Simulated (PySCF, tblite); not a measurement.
**C6H10AsN: infrared bands, NMR shifts, spin-spin couplings, electronic excitations and core binding energies in gas and solvents**

Aim: compute the infrared bands, NMR shifts, spin-spin couplings, electronic excitations and core binding energies of C6H10AsN (`N#CC[C@@H]1CCC[AsH]1`), and see what a dielectric continuum does where one was used.

The runs use tblite 0.8.0 and PySCF 2.14.0, with density-fitted response routines of our own; the level of theory stands in each step. All values are computed, except where a source is named. Atoms are numbered from 0 throughout.

### 1 Starting geometry

18 atoms, charge 0, multiplicity 1; geometry from: force field or distance geometry start.

Bonds of the start (Å): N0–C1 1.16, C1–C2 1.49, C2–C3 1.51, C3–C4 1.49, C4–C5 1.47, C5–C6 1.48, C6–As7 1.97, As7–C3 2.00, C2–H8 1.12, C2–H9 1.11, C3–H10 1.08, C4–H11 1.12, C4–H12 1.12, C5–H13 1.12, C5–H14 1.13, C6–H15 1.13, C6–H16 1.10, As7–H17 1.55.

### 2 Geometry optimisation with GFN2-xTB

The job: settings as JSON, then the geometry in Å.

```
{"job": {"kind": "relax", "xc": "GFN2-xTB", "basis": "xTB"}, "charge": 0, "multiplicity": 1}
N     -3.650800     1.025300    -0.394200
C     -2.856500     0.388600     0.158400
C     -1.818700    -0.426900     0.856300
C     -0.471700     0.230000     0.637300
C     -0.146400     0.295800    -0.813900
C      1.295100     0.432100    -1.038700
C      2.106200    -0.607200    -0.358800
As     1.000500    -0.985400     1.232800
H     -2.032800    -0.436900     1.955700
H     -1.886700    -1.464800     0.474600
H     -0.415500     1.163000     1.188200
H     -0.584300    -0.560600    -1.384400
H     -0.660500     1.211300    -1.192800
H      1.658400     1.474700    -0.850800
H      1.476900     0.302800    -2.142300
H      3.047300    -0.149000     0.070800
H      2.338600    -1.514700    -0.940200
H      1.592100    -0.371800     2.530500
```

Command:

```sh
$ OMP_NUM_THREADS=1 python probes_run.py task.json out
```

This one command runs all jobs of the session in turn.

Standard output:

```text
step      E/eV     max force
  0    -630.10989    3.731
  1    -630.52790    3.794
  2    -630.44040    7.301
  3    -630.78623    0.995
  4    -630.85482    0.906
  5    -630.89497    0.630
  6    -630.91334    0.466
  7    -630.93378    0.379
  8    -630.95343    0.442
  9    -630.96756    0.321
 10    -630.97699    0.265
 11    -630.98332    0.210
 12    -630.98832    0.244
 13    -630.99334    0.216
 14    -630.99888    0.265
 15    -631.00498    0.268
 16    -631.01065    0.220
 17    -631.01514    0.162
 18    -631.01914    0.148
 19    -631.02387    0.174
 20    -631.02927    0.182
 21    -631.03469    0.195
 22    -631.03985    0.178
 23    -631.04517    0.186
 24    -631.05065    0.197
 25    -631.05588    0.167
 26    -631.06059    0.143
 27    -631.06460    0.162
 28    -631.06761    0.120
 29    -631.07000    0.119
 30    -631.07207    0.112
 31    -631.07390    0.113
 32    -631.07565    0.106
 33    -631.07733    0.108
 34    -631.07886    0.080
 35    -631.08027    0.079
 36    -631.08167    0.083
 37    -631.08293    0.082
 38    -631.08376    0.062
 39    -631.08424    0.058
 40    -631.08462    0.057
 41    -631.08503    0.058
 42    -631.08542    0.043
 43    -631.08575    0.040
 44    -631.08607    0.052
 45    -631.08646    0.057
 46    -631.08695    0.047
 47    -631.08754    0.054
 48    -631.08818    0.073
 49    -631.08894    0.088
 50    -631.08983    0.091
 51    -631.09080    0.067
 52    -631.09163    0.058
 53    -631.09235    0.059
 54    -631.09301    0.064
 55    -631.09365    0.052
 56    -631.09418    0.043
 57    -631.09460    0.043
 58    -631.09497    0.042
 59    -631.09539    0.043
 60    -631.09588    0.047
 61    -631.09632    0.038
 62    -631.09658    0.028
 63    -631.09673    0.027
 64    -631.09685    0.025
 65    -631.09700    0.027
 66    -631.09717    0.027
 67    -631.09733    0.023
 68    -631.09745    0.029
 69    -631.09756    0.029
 70    -631.09766    0.024
 71    -631.09773    0.016
 72    -631.09778    0.020
 73    -631.09782    0.019
 74    -631.09785    0.017
 75    -631.09789    0.016
 76    -631.09793    0.016
 77    -631.09796    0.017
 78    -631.09800    0.017
 79    -631.09804    0.021
 80    -631.09810    0.021
 81    -631.09818    0.023
 82    -631.09826    0.019
 83    -631.09834    0.021
 84    -631.09840    0.020
 85    -631.09845    0.016
 86    -631.09849    0.015
 87    -631.09853    0.014
 88    -631.09856    0.020
 89    -631.09859    0.018
 90    -631.09861    0.012
 91    -631.09863    0.011
 92    -631.09865    0.011
 93    -631.09866    0.011
 94    -631.09867    0.013
 95    -631.09870    0.013
 96    -631.09874    0.018
 97    -631.09879    0.018
 98    -631.09883    0.013
 99    -631.09886    0.012
100    -631.09888    0.014
101    -631.09892    0.015
102    -631.09896    0.014
103    -631.09900    0.014
104    -631.09904    0.013
105    -631.09908    0.012
106    -631.09912    0.018
107    -631.09915    0.070
108    -631.09918    0.024
109    -631.09921    0.016
110    -631.09923    0.007
```

Hardware: 1 thread of Arm Neoverse V2, shared host.

Step by step: (not every step is listed) (the energy doesn't fall at every step)

| step | energy from step 0 (eV) | largest force (eV/Å) |
| --- | --- | --- |
| 0 | 0.0000 | 3.7312 |
| 1 | -0.4180 | 3.7939 |
| 2 | -0.3305 | 7.3011 |
| 3 | -0.6763 | 0.9955 |
| 4 | -0.7449 | 0.9061 |
| 5 | -0.7851 | 0.6296 |
| 6 | -0.8034 | 0.4662 |
| 7 | -0.8239 | 0.3793 |
| 8 | -0.8435 | 0.4424 |
| 17 | -0.9053 | 0.1621 |
| 26 | -0.9507 | 0.1429 |
| 35 | -0.9704 | 0.0790 |
| 44 | -0.9762 | 0.0522 |
| 53 | -0.9825 | 0.0587 |
| 62 | -0.9867 | 0.0283 |
| 71 | -0.9878 | 0.0162 |
| 80 | -0.9882 | 0.0210 |
| 89 | -0.9887 | 0.0181 |
| 98 | -0.9889 | 0.0128 |
| 105 | -0.9892 | 0.0122 |
| 106 | -0.9892 | 0.0182 |
| 107 | -0.9893 | 0.0703 |
| 108 | -0.9893 | 0.0242 |
| 109 | -0.9893 | 0.0163 |
| 110 | -0.9893 | 0.0073 |

Close pairs (by a distance rule), those that changed most:

| bond | before (Å) | after (Å) | change (Å) |
| --- | --- | --- | --- |
| C4–C5 | 1.465 | 1.523 | +0.058 |
| C1–C2 | 1.493 | 1.440 | -0.053 |
| C3–C4 | 1.489 | 1.529 | +0.041 |
| As7–H17 | 1.553 | 1.512 | -0.041 |
| C5–C6 | 1.483 | 1.524 | +0.041 |
| C6–H15 | 1.131 | 1.091 | -0.040 |
| C5–H14 | 1.126 | 1.092 | -0.034 |
| C5–H13 | 1.120 | 1.094 | -0.026 |

The end geometry stands in the next job.

### 3 Harmonic vibrations with GFN2-xTB

The job: settings as JSON, then the geometry in Å.

```
{"job": {"kind": "ir", "xc": "GFN2-xTB", "basis": "xTB"}, "charge": 0, "multiplicity": 1}
N     -3.682494     0.967934    -0.241328
C     -2.878964     0.309441     0.236908
C     -1.834034    -0.485079     0.828610
C     -0.466670     0.179780     0.620924
C     -0.125595     0.347186    -0.860620
C      1.385347     0.496659    -0.980123
C      2.008674    -0.704833    -0.279705
As     1.025685    -0.917160     1.430476
H     -2.044389    -0.595165     1.898952
H     -1.845863    -1.480625     0.369436
H     -0.481922     1.162686     1.104235
H     -0.438014    -0.545785    -1.412186
H     -0.648828     1.204299    -1.290486
H      1.695817     1.419369    -0.481858
H      1.694399     0.556028    -2.025774
H      3.081616    -0.583927    -0.121226
H      1.863574    -1.606771    -0.882706
H      1.682903     0.282280     2.074812
```

Standard output:

```text
mode    cm-1     km/mol
  1      58.4      3.57
  2      79.0      4.95
  3     115.7      7.58
  4     202.1      1.36
  5     260.7      0.37
  6     331.8      2.24
  7     364.6      6.89
  8     390.6      2.52
  9     464.2      9.87
 10     491.3     14.44
 11     564.1     30.05
 12     656.3     13.76
 13     675.1     14.27
 14     739.8     50.48
 15     822.7     27.72
 16     849.0      7.15
 17     911.5      4.98
 18     933.6      9.00
 19     973.6      2.27
 20     990.2      4.43
 21    1024.3      7.31
 22    1064.4      2.30
 23    1073.6      1.74
 24    1105.6      6.01
 25    1122.3      2.24
 26    1150.8      7.11
 27    1199.2      1.48
 28    1225.5      0.25
 29    1250.9      3.53
 30    1266.1     11.03
 31    1294.0      9.33
 32    1322.2      0.80
 33    1339.1      1.89
 34    1420.0      6.33
 35    1455.8      0.26
 36    1486.3      3.05
 37    1495.4      0.38
 38    1868.4    764.06
 39    2407.4    213.19
 40    2910.7      9.47
 41    2918.0     25.50
 42    2924.8     31.72
 43    2929.6     10.57
 44    2938.2     36.36
 45    2954.0    108.98
 46    2964.1     31.12
 47    2971.4     53.37
 48    2978.5     65.31
```

Hardware: 1 thread of Arm Neoverse V2, shared host.

The strongest bands and the atoms that carry them (share of the mass-weighted mode):

| cm⁻¹ | km/mol | atoms |
| --- | --- | --- |
| 740 | 50.5 | H17 88 % |
| 1868 | 764.1 | H17 99 % |
| 2407 | 213.2 | C1 60 %, N0 39 % |
| 2925 | 31.7 | H16 81 % |
| 2938 | 36.4 | H11 75 % |
| 2954 | 109.0 | H13 69 % |
| 2971 | 53.4 | H14 37 %, H12 37 %, H15 13 % |
| 2978 | 65.3 | H12 51 %, H14 33 % |

### 4 Geometry optimisation at PBE0-D3(BJ)/def2-SVP

The job: settings as JSON, then the geometry in Å.

```
{"job": {"xc": "PBE0", "basis": "def2-SVP", "d3": "d3bj", "grid": 1, "shake": 0.01, "kind": "geom"}, "charge": 0, "multiplicity": 1}
N     -3.662080     0.942380    -0.237150
C     -2.884640     0.304910     0.234750
C     -1.854230    -0.487400     0.819960
C     -0.433440     0.182040     0.617400
C     -0.128410     0.340510    -0.871170
C      1.381440     0.501480    -0.982510
C      2.018250    -0.706830    -0.279460
As     1.041140    -0.911710     1.425420
H     -2.046220    -0.589760     1.918300
H     -1.848560    -1.483060     0.379460
H     -0.490790     1.159770     1.113060
H     -0.432210    -0.544870    -1.405480
H     -0.677110     1.214510    -1.300080
H      1.679130     1.422130    -0.474850
H      1.689950     0.545260    -2.025510
H      3.081090    -0.569870    -0.113750
H      1.865510    -1.595650    -0.884760
H      1.673640     0.288120     2.080640
```

Standard output:

```text
step   0  E = -2524.17348415  max force = 0.095197
step   1  E = -2524.18372847  max force = 0.009708
step   2  E = -2524.18431409  max force = 0.002171
step   3  E = -2524.18440647  max force = 0.000902
step   4  E = -2524.18446175  max force = 0.001417
step   5  E = -2524.18452255  max force = 0.001011
step   6  E = -2524.18456052  max force = 0.000817
step   7  E = -2524.18458297  max force = 0.000418
step   8  E = -2524.18459329  max force = 0.000388
optimisation converged
```

Wall time 2.4 min (1 thread of Arm Neoverse V2, shared host); peak memory 0.84 GiB.

Relaxation path:

| step | energy from step 0 (eV) | largest force component (eV/Å) |
| --- | --- | --- |
| 0 | 0.0000 | 4.8952 |
| 1 | -0.2788 | 0.4992 |
| 2 | -0.2947 | 0.1116 |
| 3 | -0.2972 | 0.0464 |
| 4 | -0.2987 | 0.0729 |
| 5 | -0.3004 | 0.0520 |
| 6 | -0.3014 | 0.0420 |
| 7 | -0.3020 | 0.0215 |
| 8 | -0.3023 | 0.0200 |

Distances of close pairs at the start and the end, largest changes first:

| bond | before (Å) | after (Å) | change (Å) |
| --- | --- | --- | --- |
| C2–C3 | 1.584 | 1.530 | -0.054 |
| N0–C1 | 1.111 | 1.158 | +0.047 |
| C1–C2 | 1.425 | 1.461 | +0.035 |
| C4–H11 | 1.078 | 1.106 | +0.028 |
| As7–H17 | 1.506 | 1.527 | +0.021 |
| C2–H8 | 1.120 | 1.102 | -0.018 |
| C6–H16 | 1.086 | 1.102 | +0.016 |
| C4–H12 | 1.118 | 1.102 | -0.015 |

The final coordinates are the input of the step that follows.

| at the end point | value |
| --- | --- |
| point group (found at 0.08 Å tolerance) | C1 |
| rotational constants (GHz, main isotopes) | 2.708, 0.857, 0.682 |
| dipole moment (D) | 3.54 |

### 5 NMR shieldings: PBE0/pcSseg-1

The job: settings as JSON, then the geometry in Å.

```
{"job": {"kind": "nmr", "xc": "PBE0", "basis": "pcSseg-1"}, "charge": 0, "multiplicity": 1}
N     -3.744416     0.767020    -0.678825
C     -2.936145     0.161970    -0.112290
C     -1.889538    -0.577804     0.588113
C     -0.540552     0.143026     0.551727
C     -0.024350     0.415517    -0.864314
C      1.485767     0.605299    -0.819076
C      2.079826    -0.588109    -0.080980
As     0.894280    -0.933703     1.469976
H     -2.223567    -0.740757     1.625387
H     -1.809218    -1.577399     0.127329
H     -0.631353     1.090939     1.103272
H     -0.258603    -0.453408    -1.506618
H     -0.539695     1.280495    -1.312413
H      1.725142     1.535969    -0.275774
H      1.907089     0.710924    -1.832854
H      3.117543    -0.437150     0.249430
H      2.061248    -1.492403    -0.710331
H      1.416018     0.243775     2.290361
```

Level: GIAO PBE0/pcSseg-1 NMR shielding, non-relativistic, gas phase.

Standard output:

```text
coarse grid: 68256 points
cycle   1  E = -2524.3052266994  dE =  3.263e-02  |g| = 8.209e-01  |ddm| = 3.980e+00
cycle   2  E = -2524.1561426647  dE =  1.491e-01  |g| = 1.071e+00  |ddm| = 1.243e+00
cycle   3  E = -2524.3449596720  dE = -1.888e-01  |g| = 4.058e-01  |ddm| = 1.017e+00
cycle   4  E = -2524.3779460062  dE = -3.299e-02  |g| = 9.418e-02  |ddm| = 2.892e-01
cycle   5  E = -2524.3795792626  dE = -1.633e-03  |g| = 2.404e-02  |ddm| = 1.025e-01
cycle   6  E = -2524.3797351156  dE = -1.559e-04  |g| = 4.714e-03  |ddm| = 2.544e-02
cycle   7  E = -2524.3797389467  dE = -3.831e-06  |g| = 1.261e-03  |ddm| = 5.513e-03
final grid: 145040 points
cycle   8  E = -2524.3797400328  dE =  4.285e-08  |g| = 1.618e-03  |ddm| = 4.103e-03
cycle   9  E = -2524.3797393611  dE =  6.717e-07  |g| = 2.456e-03  |ddm| = 3.897e-03
cycle  10  E = -2524.3797405683  dE = -1.207e-06  |g| = 5.229e-04  |ddm| = 2.079e-03
cycle  11  E = -2524.3797406277  dE = -5.943e-08  |g| = 6.917e-05  |ddm| = 4.148e-04
cycle  12  E = -2524.3797406288  dE = -1.111e-09  |g| = 2.027e-05  |ddm| = 8.987e-05
cycle  13  E = -2524.3797406289  dE = -8.140e-11  |g| = 2.804e-06  |ddm| = 2.079e-05
converged SCF energy = -2524.3797406289

GIAO shielding tensors (ppm)
atom      isotropic    diamagn.    paramagn.     s11        s22        s33       span
  0 N      -38.033     339.088    -377.121   -208.633   -204.427    298.962    507.595
  1 C       59.959     258.683    -198.724    -59.406    -53.382    292.666    352.073
  2 C      160.068     246.203     -86.135    144.079    157.816    178.310     34.230
  3 C      149.605     248.405     -98.799    114.630    161.975    172.212     57.582
  4 C      144.888     248.351    -103.463    119.196    152.695    162.771     43.575
  5 C      148.204     247.182     -98.979    120.886    156.293    167.433     46.547
  6 C      157.378     249.161     -91.783    129.827    161.907    180.401     50.574
  7 As    1452.412    2873.701   -1421.289   1188.652   1559.363   1609.221    420.569
  8 H       28.758      26.574       2.184     22.023     29.095     35.156     13.133
  9 H       29.317      28.078       1.239     24.038     30.126     33.787      9.750
 10 H       28.830      32.643      -3.813     23.951     27.904     34.637     10.686
 11 H       30.427      32.240      -1.814     25.538     29.559     36.183     10.645
 12 H       28.703      31.899      -3.196     23.020     27.821     35.267     12.247
 13 H       29.747      30.928      -1.180     25.366     27.157     36.719     11.353
 14 H       29.016      29.235      -0.219     23.142     26.404     37.503     14.361
 15 H       29.419      29.043       0.376     23.837     26.408     38.012     14.175
 16 H       29.867      29.890      -0.022     24.479     27.341     37.782     13.304
 17 H       27.761      29.999      -2.238     21.311     23.366     38.605     17.295
```

Run time: 43 s. Hardware: 1 thread of Arm Neoverse V2, shared host; peak memory 1.2 GiB.

The references, computed at this level on geometries of the same kind, shield at (ppm): ¹H TMS 31.27, ¹³C TMS 184.4, ¹⁵N NH3 265.7, ⁷⁵As AsH3 1910. Their shielding less the atom's gives the shift. The references are single molecules in the gas phase, so shifts against H2O, NH3, PH3, H3PO4 or CFCl3 are not on the usual liquid scales and can be off by tens of ppm. Shifts against hydride references such as AlH4− lie on their own scale.

| atoms | environment | σ (ppm) | δ (ppm) |
| --- | --- | --- | --- |
| C1 | nitrile carbon | 60.0 | 124.4 |
| C4 | sp3 CH2 in a ring | 144.9 | 39.5 |
| C5 | sp3 CH2 in a ring | 148.2 | 36.2 |
| C3 | sp3 CH bonded to As | 149.6 | 34.8 |
| C6 | sp3 CH2 bonded to As | 157.4 | 27.0 |
| C2 | sp3 CH2 α to a nitrile | 160.1 | 24.3 |
| H17 | hydrogen on an arsenic bonded to 2 C, in a 5-membered ring | 27.76 | 3.51 |
| H12 | hydrogen on an sp3 CH2 in a ring | 28.70 | 2.56 |
| H8 | hydrogen on an sp3 CH2 α to a nitrile | 28.76 | 2.51 |
| H10 | hydrogen on an sp3 CH bonded to As | 28.83 | 2.44 |
| H14 | hydrogen on an sp3 CH2 in a ring | 29.02 | 2.25 |
| H9 | hydrogen on an sp3 CH2 α to a nitrile | 29.32 | 1.95 |
| H15 | hydrogen on an sp3 CH2 bonded to As | 29.42 | 1.85 |
| H13 | hydrogen on an sp3 CH2 in a ring | 29.75 | 1.52 |
| H16 | hydrogen on an sp3 CH2 bonded to As | 29.87 | 1.40 |
| H11 | hydrogen on an sp3 CH2 in a ring | 30.43 | 0.84 |
| N0 | nitrile nitrogen | -38.0 | 303.7 |
| As7 | arsenic bonded to 2 C, H, in a 5-membered ring | 1452 | 458 |

Charges from the same density, by scheme (e):

| atoms | Mulliken | IAO | Hirshfeld | ESP fit |
| --- | --- | --- | --- | --- |
| N0 | -0.25 | -0.25 | -0.23 | -0.50 |
| C1 | 0.06 | 0.13 | 0.08 | 0.50 |
| C2 | -0.12 | -0.29 | -0.05 | -0.78 |
| C3 | -0.48 | -0.26 | -0.06 | 0.47 |
| C4 | -0.16 | -0.26 | -0.07 | -0.10 |
| C5 | -0.19 | -0.25 | -0.07 | -0.30 |
| C6 | -0.37 | -0.43 | -0.12 | -0.01 |
| As7 | 0.15 | 0.31 | 0.16 | -0.27 |

Mayer bond orders: N0–C1 3.05, C1–C2 1.01, C2–C3 0.98, C3–C4 0.96, C4–C5 1.04, C5–C6 1.00, C6–As7 1.02, As7–C3 0.96.

Ring of atoms C3, C4, C5, C6, As7: NICS(0) -6.3, NICS(1) -4.4, NICS(1)zz -2.3 ppm (means of both faces). The ring holds saturated atoms, so no π current runs round it: these values come from its σ bonds, any local π bonds and neighbouring rings, and say nothing of aromaticity.

The fields below are evaluated on a grid from the run's orbitals.

Frontier orbitals at PBE0/pcSseg-1, with the share of their density that lies nearest to each atom:

| orbital | energy (eV) | lies on |
| --- | --- | --- |
| HOMO | -7.32 | As7 61 %; H17 9 %; C3, C6 about 7 % each |
| LUMO | -0.04 | As7 29 %; H17 11 %; C3 9 % |

ELF in a plane through or near 8 of the atoms.

Ten even steps from ' ' (0.00) to '@' (1.00):
```
                                                        
                        ....                            
                    ::==****==..                        
                  ..==####%%**::                        
                  ::++****##**::    --**::              
                  ::--::++..**::  ==@@@@@@::            
          ..--::  --::++====++::  **@@@@@@::            
        ..@@@@@@##**##....--%%++++**@@@@==              
        --@@@@@@@@**##++--##**==@@++::**--::....        
        ::@@@@@@%%==**--  ====::%%##++%%****++--..      
          ::======@@%%++==++@@##--::**--==####++--      
                ::++--++@@..::++..  ==--==%%####++..    
              ..++%%--**%%::::++..  --##%%--==%%##::    
              **@@@@@@++--++%%%%==    ==**%%@@@@##..    
              ##@@@@@@--  --%%%%==    --++##%%%%**      
              ::%%@@##      ----..      ::--==--..      
                  ::                                    
                                                        
                                                        
                                                        
```
The map spans 12.6 Å across and 9.4 Å up, centred on the molecule. Atoms in the plane (x, y in Å): N0 (3.7, -1.2), C1 (2.9, -0.4), C4 (0.0, -0.9), C5 (-1.5, -0.9), As7 (-0.8, 1.8), H8 (2.3, 1.6), H14 (-2.0, -1.8), H15 (-3.1, 0.6).

On the surface of density 0.002 e/bohr³ the electrostatic potential runs from -1.79 V near N0 to 1.19 V near H8.

(Part 1 of 4 ends here.)
